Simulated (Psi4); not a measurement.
**B2H4F2 (SMILES [BH2-]1[F+][BH2-][F+]1) at PBE/cc-pVDZ**

Aim: the vertical ionisation energy of B2H4F2 at PBE/cc-pVDZ, from 2 runs. 

The calculation is run with Psi4 1.11.

## 1. The molecule

B2H4F2 has 8 atoms, charge 0, and is taken as a singlet. SMILES: `[BH2-]1[F+][BH2-][F+]1`. Geometry: relaxed at PBE0-D4/def2-TZVP.

Bond lengths: B1–F2 1.538 Å, F2–B3 1.538 Å, B1–F4 1.538 Å, B3–F4 1.538 Å, B1–H5 1.190 Å, B1–H6 1.190 Å, B3–H7 1.190 Å, B3–H8 1.190 Å. Some angles: B1–F2–B3 91.9°, F2–B1–F4 88.1°, F2–B3–F4 88.1°, B1–F4–B3 91.9°, F2–B1–H5 110.0°, F2–B1–H6 110.0°, F4–B1–H5 110.0°, F4–B1–H6 110.0°, F2–B3–H7 110.0°, F2–B3–H8 110.0°.

## 2. A single-point energy at PBE/cc-pVDZ

calc.in

```
memory 2.2 GB

molecule geom {
  0 1
  B
  F 1 r2
  B 2 r3 1 a3
  F 1 r4 2 a4 3 d4
  H 1 r5 4 a5 3 d5
  H 1 r6 5 a6 4 d6
  H 3 r7 2 a7 1 d7
  H 3 r8 7 a8 2 d8

  r2 = 1.53803
  r3 = 1.537555
  a3 = 91.90819
  r4 = 1.537654
  a4 = 88.09232
  d4 = -0.02888
  r5 = 1.190116
  a5 = 110.01073
  d5 = 110.64568
  r6 = 1.190079
  a6 = 123.15035
  d6 = -132.28927
  r7 = 1.190167
  a7 = 110.01955
  d7 = 110.63942
  r8 = 1.190062
  a8 = 123.14405
  d8 = -132.31119
  symmetry c1
  no_reorient
  no_com
}

set globals {
  basis                cc-pVDZ
  puream               true
  e_convergence        1e-09
  d_convergence        1e-08
  scf_type             pk
  dft_radial_points    99
  dft_spherical_points 590
}

E, wfn = energy('pbe', return_wfn=True)
```

Command:

```
$ psi4 calc.in calc.out -n 1
```

calc.out:

```text
[...]
  Running in c1 symmetry.
[...]
  Nuclear repulsion =  118.500659089444312
[...]
  Multiplicity = 1
[...]
  Nalpha       = 16
  Nbeta        = 16
[...]
    Number of basis functions: 76
[...]
   @RKS iter   1:  -251.46853316047981   -4.10867e-01   4.57235e-03 DIIS/ADIIS
[...]
   @RKS iter  10:  -251.55718884378189   -2.05773e-11   4.16687e-09 DIIS
[...]
    Orbital Energies [Eh]
    ---------------------
    Doubly Occupied:
       1A    -24.337574     2A    -24.337537     3A     -6.590946
       4A     -6.590887     5A     -1.189786     6A     -1.134085
       7A     -0.570931     8A     -0.552002     9A     -0.508606
      10A     -0.475403    11A     -0.411073    12A     -0.405742
      13A     -0.403471    14A     -0.354626    15A     -0.315210
      16A     -0.273210
[...]
  @RKS Final Energy:  -251.55718884378189
   => Energetics <=
    Nuclear Repulsion Energy =            118.5006590894443121
    One-Electron Energy =                -581.6033643037698084
    Two-Electron Energy =                 241.8163935786287766
    DFT Exchange-Correlation Energy =     -30.2708772080851567
    Empirical Dispersion Energy =           0.0000000000000000
    VV10 Nonlocal Energy =                  0.0000000000000000
    Total Energy =                       -251.5571888437818870
[...]
 Multipole Moments:
 ------------------------------------------------------------------------------------
     Multipole            Electronic (a.u.)      Nuclear  (a.u.)        Total (a.u.)
 ------------------------------------------------------------------------------------
 L = 1.  Multiply by 2.5417464519 to convert [e a0] to [Debye]
 Dipole X            :          0.0012337           -0.0012797           -0.0000461
 Dipole Y            :          0.0005280           -0.0002850            0.0002430
 Dipole Z            :          0.0001999           -0.0001841            0.0000158
 Magnitude           :                                                    0.0002479
[...]
```

Run time: 17 s. Hardware: 1 thread of AMD EPYC 7R43 (Zen 3), shared host; peak memory 1.2 GiB.

## 3. The doublet cation

b2f2h4.inp

```
memory 2200 mb

molecule {
  1 2
  B     -0.488000     0.947300    -0.293800
  F      0.637300     0.536000     0.670600
  B      0.488000    -0.947200     0.293900
  F     -0.636800    -0.535900    -0.671100
  H     -0.036000     1.557300    -1.210300
  H     -1.440200     1.308400     0.322000
  H      1.440200    -1.309100    -0.321600
  H      0.035400    -1.556800     1.210300
  symmetry c1
  no_reorient
  no_com
}

set {
  basis                cc-pVDZ
  reference            uks
  puream               true
  e_convergence        1e-09
  d_convergence        1e-08
  scf_type             pk
  dft_radial_points    99
  dft_spherical_points 590
  maxiter              100
}

result, w = energy('pbe', return_wfn=True)
oeprop(w, 'WIBERG_LOWDIN_INDICES', 'MULLIKEN_CHARGES', 'QUADRUPOLE')
```

Command:

```
$ psi4 b2f2h4.inp b2f2h4.out -n 1
```

b2f2h4.out, shortened:

```text
[...]
  Running in c1 symmetry.
[...]
  Nuclear repulsion =  118.500675990828697
[...]
  Multiplicity = 2
[...]
  Nalpha       = 16
  Nbeta        = 15
[...]
    Number of basis functions: 76
[...]
   @UKS iter   1:  -251.10096325758971   -4.32966e-02   3.53010e-03 ADIIS/DIIS
[...]
   @UKS iter  12:  -251.15812267273427   -3.49587e-12   8.16408e-09 DIIS
[...]
   @S^2 Observed:                7.513777056E-01
[...]
  @UKS Final Energy:  -251.15812267273427
   => Energetics <=
    Nuclear Repulsion Energy =            118.5006759908286966
    One-Electron Energy =                -572.9399324285428747
    Two-Electron Energy =                 233.1611998549973066
    DFT Exchange-Correlation Energy =     -29.8800660900174115
    Empirical Dispersion Energy =           0.0000000000000000
    VV10 Nonlocal Energy =                  0.0000000000000000
    Total Energy =                       -251.1581226727342653
  UHF NO Occupations:
  HONO-2 :   14  A 1.9997653
  HONO-1 :   15  A 1.9997424
[...]
 Multipole Moments:
 ------------------------------------------------------------------------------------
     Multipole            Electronic (a.u.)      Nuclear  (a.u.)        Total (a.u.)
 ------------------------------------------------------------------------------------
 L = 1.  Multiply by 2.5417464519 to convert [e a0] to [Debye]
 Dipole X            :         -0.0073183            0.0073699            0.0000517
 Dipole Y            :         -0.0022920            0.0022677           -0.0000243
 Dipole Z            :          0.0069990           -0.0068030            0.0001960
 Magnitude           :                                                    0.0002041
 L = 2.  Multiply by 1.3450342976 to convert [e a0^2] to [Debye ang]
 Quadrupole XX       :        -62.9201954           49.4140061          -13.5061893
 Quadrupole XY       :          6.2367147           -8.4198272           -2.1831125
[...]
  Mulliken Charges: (a.u.)
   Center  Symbol    Alpha    Beta     Spin     Total
[...]
```

Run time: 30 s. Hardware: 1 thread of AMD EPYC 7R43 (Zen 3), shared host; peak memory 1.2 GiB.

## 4. What came out

At PBE/cc-pVDZ:

| quantity | value |
| --- | --- |
| singlet B2H4F2: total energy | -251.55719 Eh |
| singlet B2H4F2: dipole moment | 0.00 D |
| singlet B2H4F2: HOMO energy | -7.43 eV |
| singlet B2H4F2: LUMO energy | -0.76 eV |
| singlet B2H4F2: HOMO–LUMO gap | 6.67 eV |
| doublet cation: total energy | -251.15812 Eh |
| doublet cation: HOMO energy (highest over α and β) | -15.03 eV |
| doublet cation: LUMO energy (lowest over α and β) | -14.32 eV |
| doublet cation: ⟨S²⟩ | 0.751 |
| vertical ionisation energy (to the doublet cation) | 10.859 eV |

**Reading.** The vertical ionisation energy comes to 10.86 eV (1048 kJ/mol). −ε(HOMO) before ionisation, 7.43 eV, is 3.42 eV below this ionisation energy.
